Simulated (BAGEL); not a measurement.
# ROHF/6-31G(d) (density fitting with qzvpp-jkfit, spherical functions) run of C2H6FSi (SMILES [CH2][SiH](C)F)

What is the energy change on altering one bond length of C2H6FSi at ROHF/6-31G* (density fitting with qzvpp-jkfit, spherical functions)? 

The results are computed with BAGEL 1.2.2.

### 1 The structure to begin with

The species is C2H6FSi (10 atoms), typed as a doublet with charge 0. SMILES: `[CH2][SiH](C)F`. Geometry: relaxed at PBE0-D4/def2-TZVP.

Bond lengths: C1–Si2 1.834 Å, Si2–C3 1.856 Å, Si2–F4 1.607 Å, C1–H5 1.086 Å, C1–H6 1.086 Å, Si2–H7 1.489 Å, C3–H8 1.092 Å, C3–H9 1.094 Å, C3–H10 1.092 Å. Some angles: C1–Si2–C3 112.1°, C1–Si2–F4 108.2°, C3–Si2–F4 109.3°, C1–Si2–H7 110.8°, C3–Si2–H7 110.4°, F4–Si2–H7 105.8°, Si2–C1–H5 122.7°, Si2–C1–H6 122.6°, Si2–C3–H8 111.2°, Si2–C3–H9 110.2°.

### 2 A single-point energy at ROHF/6-31G(d) (density fitting with qzvpp-jkfit, spherical functions)

File input.json:

```json
{ "bagel": [

{
  "title": "molecule",
  "basis": "6-31gs.json",
  "df_basis": "qzvpp-jkfit",
  "angstrom": true,
  "geometry": [
    { "atom": "C", "xyz": [   -1.099600,    1.283300,   -0.238500 ] },
    { "atom": "Si", "xyz": [   -0.130700,   -0.223700,   -0.630300 ] },
    { "atom": "C", "xyz": [    0.977300,   -0.727100,    0.770800 ] },
    { "atom": "F", "xyz": [   -1.162200,   -1.414600,   -0.944400 ] },
    { "atom": "H", "xyz": [   -0.725600,    2.069700,    0.410500 ] },
    { "atom": "H", "xyz": [   -2.076000,    1.479800,   -0.671100 ] },
    { "atom": "H", "xyz": [    0.663100,   -0.034300,   -1.876000 ] },
    { "atom": "H", "xyz": [    0.402600,   -0.917400,    1.680000 ] },
    { "atom": "H", "xyz": [    1.700200,    0.065500,    0.983800 ] },
    { "atom": "H", "xyz": [    1.534100,   -1.632200,    0.518200 ] }
  ]
},
{ "title": "rohf", "nopen": 1 },
{ "title": "print", "file": "orbitals.molden", "orbitals": true }

]}
```

The basis set 6-31G* is read from a file made from the Basis Set Exchange's data (not shown).

Started as:

```console
BAGEL_NUM_THREADS=1 BAGEL input.json > input.out
```

Standard output:

```text
* using 1 threads per process

  ===============================================================
  ===============================================================

  *** Geometry ***

  { "atom" : "C", "xyz" : [     -2.077943,      2.425086,     -0.450700 ] },
  { "atom" : "Si", "xyz" : [     -0.246987,     -0.422732,     -1.191094 ] },
  { "atom" : "C", "xyz" : [      1.846829,     -1.374020,      1.456601 ] },
  { "atom" : "F", "xyz" : [     -2.196240,     -2.673207,     -1.784657 ] },
  { "atom" : "H", "xyz" : [     -1.371185,      3.911166,      0.775733 ] },
  { "atom" : "H", "xyz" : [     -3.923071,      2.796417,     -1.268195 ] },
  { "atom" : "H", "xyz" : [      1.253077,     -0.064818,     -3.545126 ] },
  { "atom" : "H", "xyz" : [      0.760804,     -1.733635,      3.174740 ] },
  { "atom" : "H", "xyz" : [      3.212912,      0.123777,      1.859113 ] },
  { "atom" : "H", "xyz" : [      2.899029,     -3.084411,      0.979256 ] },

  Number of auxiliary basis functions:      463

  Since a DF basis is specified, we compute 2- and 3-index integrals:
    o Being stored without compression. Storage requirement is 0.019 GB

  Number of basis functions:       72
  Number of electrons      :       41

    * METHOD: MOLECULE                             0.21

  *** Open-shell HF ***

  === Nuclear Repulsion ===
   169.2425659683

      * DIIS with orbital gradients will be used.

  === ROHF iteration (6-31gs.json) ===
      0       -467.44140971          0.03846903           0.08
      1       -467.57097208          0.02085612           0.09
      2       -467.60092443          0.01208747           0.09
      3       -467.61543412          0.00103431           0.08
      4       -467.61565213          0.00033443           0.08
      5       -467.61568780          0.00010178           0.08
      6       -467.61569557          0.00004904           0.08
      7       -467.61569796          0.00002210           0.08
      8       -467.61569857          0.00000944           0.08
      9       -467.61569873          0.00000273           0.08
     10       -467.61569871          0.00000110           0.08
     11       -467.61569870          0.00000053           0.08
     12       -467.61569870          0.00000021           0.08
     13       -467.61569871          0.00000010           0.08
     14       -467.61569871          0.00000004           0.08
     15       -467.61569871          0.00000002           0.08
     16       -467.61569871          0.00000001           0.09
    * SCF iteration converged.

    * S^2 (ROHF) is 0.7500

    * Permanent dipole moment:
           (   -0.343457,    -0.582627,    -0.384213) a.u.

    * METHOD: ROHF                                 1.56

    * METHOD: PRINT                                0.01

  ===============================================================
```

It took 1.9 s on 1 thread of Arm Neoverse V1, shared host; peak memory 0.099 GiB.

### 3 The distorted shape at the same level

File calc.json:

```json
{ "bagel" : [

{
  "title" : "molecule",
  "basis" : "6-31gs.json",
  "df_basis" : "qzvpp-jkfit",
  "angstrom" : true,
  "geometry" : [
    { "atom" : "C", "xyz" : [   -1.265788,    1.358804,   -0.448649 ] },
    { "atom" : "Si", "xyz" : [   -0.296888,   -0.148196,   -0.840449 ] },
    { "atom" : "C", "xyz" : [    0.977300,   -0.727100,    0.770800 ] },
    { "atom" : "F", "xyz" : [   -1.328388,   -1.339096,   -1.154549 ] },
    { "atom" : "H", "xyz" : [   -0.891788,    2.145204,    0.200351 ] },
    { "atom" : "H", "xyz" : [   -2.242188,    1.555304,   -0.881249 ] },
    { "atom" : "H", "xyz" : [    0.496912,    0.041204,   -2.086149 ] },
    { "atom" : "H", "xyz" : [    0.402600,   -0.917400,    1.680000 ] },
    { "atom" : "H", "xyz" : [    1.700200,    0.065500,    0.983800 ] },
    { "atom" : "H", "xyz" : [    1.534100,   -1.632200,    0.518200 ] }
  ]
},
{
  "title" : "rohf",
  "nopen" : 1
},
{
  "title" : "print",
  "file" : "orbitals.molden",
  "orbitals" : true
}

]}
```

The basis set 6-31G* is read from a file made from the Basis Set Exchange's data (not shown).

Started as:

```console
BAGEL_NUM_THREADS=1 BAGEL calc.json > calc.out
```

Standard output:

```text
* using 1 threads per process

  ===============================================================
  ===============================================================

  *** Geometry ***

  { "atom" : "C", "xyz" : [     -2.391993,      2.567767,     -0.847824 ] },
  { "atom" : "Si", "xyz" : [     -0.561037,     -0.280050,     -1.588218 ] },
  { "atom" : "C", "xyz" : [      1.846829,     -1.374020,      1.456601 ] },
  { "atom" : "F", "xyz" : [     -2.510290,     -2.530525,     -2.181781 ] },
  { "atom" : "H", "xyz" : [     -1.685235,      4.053848,      0.378609 ] },
  { "atom" : "H", "xyz" : [     -4.237121,      2.939099,     -1.665319 ] },
  { "atom" : "H", "xyz" : [      0.939028,      0.077864,     -3.942250 ] },
  { "atom" : "H", "xyz" : [      0.760804,     -1.733635,      3.174740 ] },
  { "atom" : "H", "xyz" : [      3.212912,      0.123777,      1.859113 ] },
  { "atom" : "H", "xyz" : [      2.899029,     -3.084411,      0.979256 ] },

  Number of auxiliary basis functions:      463

  Since a DF basis is specified, we compute 2- and 3-index integrals:
    o Being stored without compression. Storage requirement is 0.019 GB

  Number of basis functions:       72
  Number of electrons      :       41

    * METHOD: MOLECULE                             0.21

  *** Open-shell HF ***

  === Nuclear Repulsion ===
   163.2974109693

      * DIIS with orbital gradients will be used.

  === ROHF iteration (6-31gs.json) ===
      0       -467.41571461          0.03923363           0.09
      1       -467.54955033          0.02152654           0.09
      2       -467.58174311          0.01253222           0.09
      3       -467.59737110          0.00104621           0.09
      4       -467.59761840          0.00035360           0.09
      5       -467.59766033          0.00010572           0.09
      6       -467.59766890          0.00005249           0.09
      7       -467.59767153          0.00002446           0.09
      8       -467.59767224          0.00001063           0.09
      9       -467.59767243          0.00000321           0.09
     10       -467.59767236          0.00000130           0.09
     11       -467.59767235          0.00000062           0.09
     12       -467.59767235          0.00000025           0.09
     13       -467.59767235          0.00000011           0.08
     14       -467.59767235          0.00000005           0.08
     15       -467.59767235          0.00000003           0.08
     16       -467.59767235          0.00000001           0.08
     17       -467.59767235          0.00000001           0.08
    * SCF iteration converged.

    * S^2 (ROHF) is 0.7500

    * Permanent dipole moment:
           (   -0.234251,    -0.657415,    -0.241443) a.u.

    * METHOD: ROHF                                 1.71

    * METHOD: PRINT                                0.01

  ===============================================================
```

It took 2.1 s on 1 thread of Arm Neoverse V1, shared host; peak memory 0.099 GiB.

### 4 What came out

At ROHF/6-31G* (density fitting with qzvpp-jkfit, spherical functions):

```
                                                          quantity          value
                                         first shape: total energy  -467.61570 Eh
                                        first shape: dipole moment         1.98 D
                                                 first shape: ⟨S²⟩          0.750
                                     distorted shape: total energy  -467.59767 Eh
                                    distorted shape: dipole moment         1.88 D
                                             distorted shape: ⟨S²⟩          0.750
energy change with the Si2–C3 bond stretched from 1.856 to 2.134 Å       0.491 eV
```

In words: With the Si2–C3 bond stretched from 1.856 to 2.134 Å the energy rises by 0.49 eV (47.3 kJ/mol). The first shape isn't relaxed at this level, so the change isn't measured from a minimum.
